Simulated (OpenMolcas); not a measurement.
# [CuCl2]− (SMILES [Cl][Cu-][Cl]) in OpenMolcas

Aim: the energy of [CuCl2]−.

The results are computed with OpenMolcas 26.06.

6 further runs of the same task are left out: 3 that didn't finish, 3 set aside as unsound or not needed.

## Step 1: The system as given

[CuCl2]−: 3 atoms, total charge -1, spin state singlet. SMILES: `[Cl][Cu-][Cl]`. Geometry: a GFN2-xTB relaxation, a rough one for these elements and not checked as a minimum.

Bond lengths: Cu1–Cl2 2.083 Å, Cu1–Cl3 2.085 Å. Angles: Cl2–Cu1–Cl3 179.8°.

## Step 2: The job

The input, calc.inp:

```
>>> EXPORT MOLCAS_PRINT=2
&gateway
coord
3
angstrom
Cu       0.002530       0.001450       0.000550
Cl      -0.016800      -0.020410       2.083530
Cl       0.014270       0.018960      -2.084090
basis = def2-mSVP
group = NoSym
ricd
&seward
&scf
charge = -1
prorbitals = 1 1
&mbpt2
fnomp2 = 0.5
domp2
frozen = 15
```

Run with:

```bash
$ export MOLCAS_MEM=1860
$ pymolcas calc.inp > calc.log
```

The program printed:

```text
--- Start Module: gateway ---

                                              &GATEWAY

                       available to each process: 1.9 GB of memory, 1 thread

 ###############################################################################
 ###    ERROR: Basis set file <dir>
 ###    does not exist!                                                      ###
 ###    (1) For a valence basis set: check the spelling of                   ###
 ###    the basis set label and that the basis set file is                   ###
 ###    present in the basis set library directory.                          ###
 ###    (2) For an external auxiliary basis set: check that                  ###
 ###    the basis set file is present in the appropiate basis                ###
 ###    set library subdirectory.                                            ###
 ###############################################################################
--- Stop Module: gateway /rc=_RC_INPUT_ERROR_ ---

.####################.
.# User input error #.
.####################.

    Timing: Wall=0.03 User=0.01 System=0.01
```

Run time: 0.22 s. Hardware: 1 thread of Arm Neoverse V1, shared host.

## Step 3: What went wrong

The program refused the input.

The log says `does not exist`. Cause: the input names a basis that the program doesn't know.
